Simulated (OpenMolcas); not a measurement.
# A workflow on BF3 (SMILES FB(F)F)

Wanted: a single-point energy (singlet BF3, HF/ANO-R0), then the excited states (singlet BF3, CASSCF(2,2)/ANO-R1), then the vertical excitations (singlet BF3, CASPT2(2,2)/ANO-R1), then a single-point energy (singlet BF3, CASPT2(2,2)/ANO-R1) of BF3. 

The calculation is run with OpenMolcas 26.06.

**1. The structure to begin with**

BF3: 4 atoms, total charge 0, spin state singlet. As SMILES, `FB(F)F`. Geometry: relaxed at PBE0-D4/def2-TZVP.

Bond lengths: F1–B2 1.311 Å, B2–F3 1.311 Å, B2–F4 1.311 Å. Angles: F1–B2–F3 120.0°, F1–B2–F4 120.0°, F3–B2–F4 120.0°.

**2. The energy at HF/ANO-R0 (sfX2C) (run 1)**

File step1.input:

```
>>> EXPORT MOLCAS_PRINT=2

&GATEWAY
  Coord
  4
  bohr
  F      1.02776535     0.39824088     2.21906759
  B      0.00003779     0.00000000     0.00001890
  F     -0.50109868    -2.31209881    -0.73627509
  F     -0.52672336     1.91385793    -1.48279250
  Basis=ANO-R0
  Group=NoSym

&SEWARD

&SCF
  PrOrbitals=1 1
```

Launch:

```bash
$ export MOLCAS_MEM=1860
$ pymolcas step1.input > step1.log
```

The log of the run (excerpt; [...] marks lines left out):

```text
--- Start Module: gateway ---
[...]
--- Stop Module: gateway /rc=_RC_ALL_IS_WELL_ ---
--- Start Module: seward ---
[...]
      Basis functions           20
--- Stop Module: seward /rc=_RC_ALL_IS_WELL_ ---
--- Start Module: scf ---
[...]
       Convergence after   9 Iterations
[...]
::    Total SCF energy                               -323.0932582571
[...]
      Total spin, S                                     0.0000000000
[...]
      Total electronic charge=   32.000000
      Total            charge=   -0.000000
[...]
      Dipole Moment (debye):
      Origin of the operator (angstrom)=   -0.0000    0.0000    0.0000
                   X=  1.3018E-04               Y=  4.0933E-06               Z=  7.0884E-05           Total=  1.4829E-04
      Quadrupole Moment (debye*angstrom):
[...]
--- Stop Module: scf /rc=_RC_ALL_IS_WELL_ ---
[...]
```

Wall time 1.9 s (1 thread of Arm Neoverse V2, shared host); peak memory 0.37 GiB.

**3. The vertical excitations at CASSCF(2,2)/ANO-R1 (sfX2C, 3 states averaged) (run 2)**

File step2.inp:

```
&GATEWAY
Coord
4
bohr
F      1.02776535     0.39824088     2.21906759
B      0.00003779     0.00000000     0.00001890
F     -0.50109868    -2.31209881    -0.73627509
F     -0.52672336     1.91385793    -1.48279250
Basis
ANO-R0
Group
NoSym
&SEWARD
&RASSCF
FileOrb
$CurrDir/step1.ScfOrb
Spin
1
Nactel
2 0 0
Inactive
15
Ras2
2
CIRoot
3 3 1
OrbListing
Nothing
>>> COPY $Project.RunFile RUNFIL1
>>> COPY $Project.RasOrb INPORB
&GATEWAY
Coord
4
bohr
F      1.02776535     0.39824088     2.21906759
B      0.00003779     0.00000000     0.00001890
F     -0.50109868    -2.31209881    -0.73627509
F     -0.52672336     1.91385793    -1.48279250
Basis
ANO-R1
Group
NoSym
&SEWARD
>>> COPY $Project.RunFile RUNFIL2
&EXPBAS
&RASSCF
FileOrb
$Project.ExpOrb
Spin
1
Nactel
2 0 0
Inactive
15
Ras2
2
CIRoot
3 3 1
OrbListing
Nothing
OrbAppear
Compact
```

Launch:

```bash
$ export MOLCAS_MEM=1860
$ pymolcas step2.inp > step2.log
```

The log of the run (excerpt; [...] marks lines left out):

```text
--- Start Module: gateway ---
[...]
      Basis functions           20
[...]
      Number of active orbitals                  2
[...]
      Spin quantum number                      0.0
[...]
      Active orbitals                            2
[...]
      Number of CSFs                             3
[...]
      Number of root(s) required                 3
[...]
      Convergence after  8 iterations
[...]
      printout of CI-coefficients larger than  0.05 for root  1
      energy=    -323.078457
      conf/sym  11     Coeff  Weight
             1  20   0.49684 0.24685
             2  ud   0.71155 0.50630
             3  02   0.49684 0.24685
[...]
      Natural orbitals and occupation numbers for root  1
      sym 1:   1.999921   0.000079
      Natural orbitals and occupation numbers for root  2
      sym 1:   1.000000   1.000000
      Natural orbitals and occupation numbers for root  3
      sym 1:   0.000079   1.999921
      ************************************************************************************************************************
      *                                                    Final results                                                     *
[...]
::    RASSCF root number  1 Total energy:   -323.07845737
::    RASSCF root number  2 Total energy:   -322.70389578
::    RASSCF root number  3 Total energy:   -322.15818083
[...]
      Basis functions           56
[...]
--- Start Module: expbas ---
[...]
      Convergence after 14 iterations
[...]
      Natural orbitals and occupation numbers for root  1
      sym 1:   0.000021   1.999979
      Natural orbitals and occupation numbers for root  2
      sym 1:   1.000000   1.000000
      Natural orbitals and occupation numbers for root  3
      sym 1:   1.999979   0.000021
      ************************************************************************************************************************
      *                                                    Final results                                                     *
[...]
::    RASSCF root number  1 Total energy:   -323.54526854
::    RASSCF root number  2 Total energy:   -323.08552711
::    RASSCF root number  3 Total energy:   -322.44686377
[...]
      Dipole Moment (debye):
      Origin of the operator (angstrom)=   -0.0000    0.0000    0.0000
                   X= -1.1348E-03               Y=  2.9551E-05               Z= -1.5926E-05           Total=  1.1353E-03
      Quadrupole Moment (debye*angstrom):
[...]
```

Wall time 7.5 s (1 thread of Arm Neoverse V2, shared host); peak memory 0.39 GiB.

The roots found:

```csv
excited state,energy (eV)
1,12.510
2,29.889
```

Run 3 isn't shown in full; the table further down has it.

**4. The distorted shape: the energy at CASPT2(2,2)/ANO-R1 (sfX2C, ipea shift 0.25 Eh, pt2 variant SS) (run 4)**

File step4.inp:

```
&GATEWAY
 Coord
 4
 angstrom
 F        0.515988       0.312043       1.095793
 B       -0.027862       0.101303      -0.078477
 F       -0.293052      -1.122207      -0.468107
 F       -0.278730       1.012770      -0.784660
 Basis=ANO-R1
 Group=NoSym

&SEWARD

&RASSCF
 FileOrb=$CurrDir/step2.RasOrb
 Spin=1
 Nactel=2 0 0
 Inactive=15
 Ras2=2
 OrbListing=Nothing
 OrbAppear=Compact

&CASPT2
 Imaginary=0.2

&RASSI
 NrOfJobIphs=1 all
 IphNames
 JOBMIX
 EJob
```

Launch:

```bash
$ export MOLCAS_MEM=1860
$ pymolcas step4.inp > step4.log
```

The log of the run (excerpt; [...] marks lines left out):

```text
--- Start Module: gateway ---
[...]
--- Stop Module: gateway /rc=_RC_ALL_IS_WELL_ ---
[...]
      Basis functions           56
[...]
      Number of active orbitals                  2
[...]
      Spin quantum number                      0.0
[...]
      Active orbitals                            2
[...]
      Number of CSFs                             3
[...]
      Number of root(s) required                 1
[...]
      Convergence after 82 iterations
[...]
      printout of CI-coefficients larger than  0.05 for root  1
      energy=    -323.564250
      conf/sym  11     Coeff  Weight
             1  20  -0.07571 0.00573
             3  02   0.99713 0.99427
      Natural orbitals and occupation numbers for root  1
      sym 1:   0.011464   1.988536
      ************************************************************************************************************************
      *                                                    Final results                                                     *
[...]
::    RASSCF root number  1 Total energy:   -323.56424965
[...]
      Total electronic charge=   32.000000
      Total            charge=   -0.000000
[...]
      Dipole Moment (debye):
      Origin of the operator (angstrom)=   -0.0201    0.0730   -0.0566
                   X= -1.0560E-01               Y=  4.9647E-01               Z= -3.1595E-01           Total=  5.9788E-01
      Quadrupole Moment (debye*angstrom):
[...]
--- Start Module: caspt2 ---
[...]
      E2 (Variational):          -0.6313955793
      Total energy:            -324.1956452312
[...]
      Reference weight:           0.88482
[...]
::    CASPT2 Root  1     Total energy:   -324.19564523
[...]
--- Stop Module: caspt2 /rc=_RC_ALL_IS_WELL_ ---
--- Start Module: rassi ---
[...]
 ###    WARNING: EJOB used when HEFF is available, possible                  ###
 ###    extra interaction between states is ignored!                         ###
 ###############################################################################
[...]
::    RASSI State    1     Total energy:    -324.19564523116185
[...]
  SPIN-FREE ENERGIES:
  (Shifted by EMIN (a.u.) =       -324.1956452312)
 SF State       Relative EMIN(au)   Rel lowest level(eV)    D:o, cm**(-1)
     1             0.0000000000        0.0000000000              0.0000
[...]
--- Stop Module: rassi /rc=_RC_ALL_IS_WELL_ ---
[...]
```

Wall time 9 s (1 thread of Arm Neoverse V2, shared host); peak memory 0.39 GiB.

**5. The series**

```csv
run,level,task,active rule,partner,energy (Eh),dipole moment (D) of the reference,wall time
1,HF/ANO-R0 (sfX2C),energy,–,base,-323.093258,0.00,1.9 s
2,"CASSCF(2,2)/ANO-R1 (sfX2C, 3 states averaged)",excited,frontier window,base,-323.545269,0.00,7.5 s
3,"CASPT2(2,2)/ANO-R1 (sfX2C, ipea shift 0.25 Eh, pt2 variant MS, 3 states averaged)",excited,frontier window,base,-324.216445,0.00,5.4 s
4,"CASPT2(2,2)/ANO-R1 (sfX2C, ipea shift 0.25 Eh, pt2 variant SS)",energy,frontier window,B2–F4 1.18 Å,–,–,9 s
```

**6. Outcome**

| quantity | value |
| --- | --- |
| run 3, CASPT2(2,2)/ANO-R1: energy of the lowest of 3 roots | -324.21645 Eh |
| run 3, CASPT2(2,2)/ANO-R1: dipole moment (CASSCF density) | 0.00 D |
| run 3, CASPT2(2,2)/ANO-R1: lowest excitation energy within this active space | 10.92 eV |

What this shows: In run 1 the basis is minimal, so the values are rough. All runs together took 24 s, the longest 9 s. 1 of the 4 runs ended normally but are set aside, since settings or state are in doubt.
